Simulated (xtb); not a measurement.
**[B6NH7]2− ([closo-1-(NH2)B6H5]2-): GFN1-xTB**

Aim: the energy change on altering one bond length of [B6NH7]2− ([closo-1-(NH2)B6H5]2-) at GFN1-xTB, from 2 runs. 

Program for the calculation: xtb 6.7.1.

3 further runs of the same task are left out: 3 set aside as unsound or not needed.

**1. Starting point**

[B6NH7]2− has 14 atoms, charge -2, and is taken as a singlet. The shape is that of a GFN2-xTB optimisation.

Some bond lengths: B1–B2 1.697 Å, B1–B3 1.703 Å, B2–B3 1.713 Å, B2–B4 1.709 Å, B3–B4 1.697 Å, B1–B5 1.717 Å, B2–B5 1.702 Å, B4–B5 1.698 Å, B1–B6 1.694 Å, B3–B6 1.714 Å, B4–B6 1.710 Å, B5–B6 1.707 Å, B1–N7 1.608 Å, N7–H8 1.022 Å, N7–H9 1.022 Å, B2–H10 1.275 Å. Some angles: B1–B2–B3 59.9°, B1–B2–B4 89.6°, B1–B2–B5 60.7°, B3–B2–B4 59.5°, B3–B2–B5 90.2°, B4–B2–B5 59.7°, B2–B1–B3 60.5°, B2–B1–B5 59.8°, B2–B1–B6 90.8°, B2–B1–N7 134.3°.

**2. Energy and forces at GFN1-xTB**

Input file xcontrol:

```
$chrg -2
$spin 0
$end
```

Input file start.xyz:

```xyz
14
start
B      0.254330     0.638620    -0.271010
B     -1.223400     0.092690     0.360340
B      0.168050     0.149270     1.358080
B     -0.459560    -1.349800     0.868170
B     -0.386460    -0.877460    -0.760750
B      1.016740    -0.795960     0.207240
N      0.719020     1.960290    -1.059880
H     -0.110200     2.378900    -1.487030
H      1.299840     1.667730    -1.848260
H     -2.407750     0.558490     0.438400
H      0.449190     0.670940     2.477310
H     -0.835830    -2.402440     1.477130
H     -0.675920    -1.414350    -1.884710
H      2.191940    -1.276920     0.124990
```

Started as:

```bash
xtb start.xyz --json --gfn 1 --grad --input xcontrol | tee out.txt
```

Standard output:

```text
* xtb version 6.7.1
[...]
          :  # basis functions                  42          :
[...]
          :  # electrons                        32          :
[...]
          :  Hamiltonian                  GFN1-xTB          :
[...]
          :  net charge                         -2          :
          :  unpaired electrons                  0          :
[...]
   *** convergence criteria satisfied after 9 iterations ***
[...]
         ::                     SUMMARY                     ::
         :::::::::::::::::::::::::::::::::::::::::::::::::::::
         :: total energy             -15.646712415645 Eh    ::
         :: gradient norm              0.142084880002 Eh/a0 ::
         :: HOMO-LUMO gap              5.328314752043 eV    ::
         ::.................................................::
         :: SCC energy               -15.844586613054 Eh    ::
         :: -> electrostatic           0.413992468479 Eh    ::
         :: repulsion energy           0.203361555072 Eh    ::
         :: dispersion energy         -0.005487357664 Eh    ::
         :: halogen bond corr.         0.000000000000 Eh    ::
         :: add. restraining           0.000000000000 Eh    ::
         :: total charge              -2.000000000000 e     ::
         :::::::::::::::::::::::::::::::::::::::::::::::::::::
[...]
        16        2.0000            0.0198048               0.5389 (HOMO)
        17                          0.2156167               5.8672 (LUMO)
[...]
     #   Z sym  total        # sym  WBO       # sym  WBO       # sym  WBO
 ---------------------------------------------------------------------------
     1   5      3.625 --     7      0.823     6      0.677     2      0.671
                             3      0.658     5      0.632     4      0.113
     2   5      3.755 --    10      0.908     5      0.685     1      0.671
                             3      0.666     4      0.659     6      0.120
     3   5      3.754 --    11      0.911     4      0.688     2      0.666
                             6      0.666     1      0.658     5      0.125
     4   5      3.747 --    12      0.908     3      0.688     5      0.682
                             6      0.660     2      0.659     1      0.113
     5   5      3.756 --    13      0.907     2      0.685     4      0.682
                             6      0.678     1      0.632     3      0.125
     6   5      3.755 --    14      0.909     5      0.678     1      0.677
                             3      0.666     4      0.660     2      0.120
     7   7      2.854 --     8      0.984     9      0.984     1      0.823
[...]
          | TOTAL ENERGY              -15.646712415645 Eh   |
          | GRADIENT NORM               0.142084880002 Eh/α |
          | HOMO-LUMO GAP               5.328314752043 eV   |
           -------------------------------------------------
[...]
```

Standard error:

```text
normal termination of xtb
```

It took 0.038 s on 1 thread of Arm Neoverse N1, shared host.

**3. The distorted shape, same level**

Input file struc.tmol:

```
$coord
      0.562656504977      1.358988983620     -0.193566536672  b
     -2.229848481167      0.327330800403      0.999512052111  b
      0.399610934944      0.434251504535      2.884967395695  b
     -0.786400078132     -2.398580237108      1.959171669980  b
     -0.648261098422     -1.505986999403     -1.119041008946  b
      2.003402599653     -1.351974320246      0.710194982431  b
      1.440793337829      3.856583310754     -1.684314784605  n
     -0.126205359233      4.647641563784     -2.491511298739  h
      2.538384065534      3.303725035734     -3.174137066738  h
     -4.467945616867      1.207565229254      1.147024073399  h
      0.930888537621      1.420064931968      5.000005566160  h
     -1.497447327045     -4.387781544934      3.109939290832  h
     -1.277303682157     -2.672734144364     -3.561585724343  h
      4.224208741313     -2.260856997146      0.554765008680  h
$end
```

Started as:

```bash
xtb struc.tmol --grad --chrg -2 --gfn 1 | tee xtb.out
```

Standard output:

```text
* xtb version 6.7.1
[...]
          :  # basis functions                  42          :
[...]
          :  # electrons                        32          :
[...]
          :  Hamiltonian                  GFN1-xTB          :
[...]
          :  net charge                         -2          :
          :  unpaired electrons                  0          :
[...]
   *** convergence criteria satisfied after 9 iterations ***
[...]
         ::                     SUMMARY                     ::
         :::::::::::::::::::::::::::::::::::::::::::::::::::::
         :: total energy             -15.634010017631 Eh    ::
         :: gradient norm              0.158273357745 Eh/a0 ::
         :: HOMO-LUMO gap              5.388473015690 eV    ::
         ::.................................................::
         :: SCC energy               -15.827124936101 Eh    ::
         :: -> electrostatic           0.410327353299 Eh    ::
         :: repulsion energy           0.198703888307 Eh    ::
         :: dispersion energy         -0.005588969838 Eh    ::
         :: halogen bond corr.         0.000000000000 Eh    ::
         :: add. restraining           0.000000000000 Eh    ::
         :: total charge              -2.000000000000 e     ::
         :::::::::::::::::::::::::::::::::::::::::::::::::::::
[...]
        16        2.0000            0.0153230               0.4170 (HOMO)
        17                          0.2133458               5.8054 (LUMO)
[...]
     #   Z sym  total        # sym  WBO       # sym  WBO       # sym  WBO
 ---------------------------------------------------------------------------
     1   5      3.625 --     7      0.827     6      0.675     2      0.668
                             3      0.656     5      0.632     4      0.115
     2   5      3.754 --    10      0.909     5      0.686     1      0.668
                             3      0.664     4      0.656     6      0.122
     3   5      3.754 --    11      0.911     4      0.687     2      0.664
                             6      0.664     1      0.656     5      0.127
     4   5      3.746 --    12      0.909     3      0.687     5      0.682
                             6      0.658     2      0.656     1      0.115
     5   5      3.716 --    13      0.862     2      0.686     4      0.682
                             6      0.678     1      0.632     3      0.127
     6   5      3.754 --    14      0.910     5      0.678     1      0.675
                             3      0.664     4      0.658     2      0.122
     7   7      2.857 --     8      0.984     9      0.983     1      0.827
[...]
          | TOTAL ENERGY              -15.634010017631 Eh   |
          | GRADIENT NORM               0.158273357745 Eh/α |
          | HOMO-LUMO GAP               5.388473015690 eV   |
           -------------------------------------------------
[...]
```

Standard error:

```text
normal termination of xtb
```

It took 0.038 s on 1 thread of Arm Neoverse N1, shared host.

**4. What came out**

Level: GFN1-xTB.

| quantity | value |
| --- | --- |
| first shape: total energy | -15.64671 Eh |
| first shape: HOMO energy | 0.54 eV |
| first shape: LUMO energy | 5.87 eV |
| first shape: HOMO–LUMO gap | 5.33 eV |
| first shape: dispersion energy | -14.41 kJ/mol |
| first shape: largest force on an atom | 2.973 eV/Å |
| distorted shape: total energy | -15.63401 Eh |
| distorted shape: HOMO energy | 0.42 eV |
| distorted shape: LUMO energy | 5.81 eV |
| distorted shape: HOMO–LUMO gap | 5.39 eV |
| distorted shape: dispersion energy | -14.67 kJ/mol |
| distorted shape: largest force on an atom | 3.966 eV/Å |
| energy change with the B5–H13 bond stretched from 1.279 to 1.471 Å | 0.346 eV |

In words: With the B5–H13 bond stretched from 1.279 to 1.471 Å the energy rises by 0.35 eV (33.4 kJ/mol). The first shape isn't relaxed at this level, so the change isn't measured from a minimum. The largest force (first shape) is 2.97 eV/Å: the shape isn't a stationary point for this species at this level. The HOMO (first shape) lies at positive energy, 0.54 eV: the electron is unbound at this level or held by a compact basis; values depend on the basis. The HOMO (distorted shape) lies at positive energy, 0.42 eV: the electron is unbound at this level or held by a compact basis; values depend on the basis.
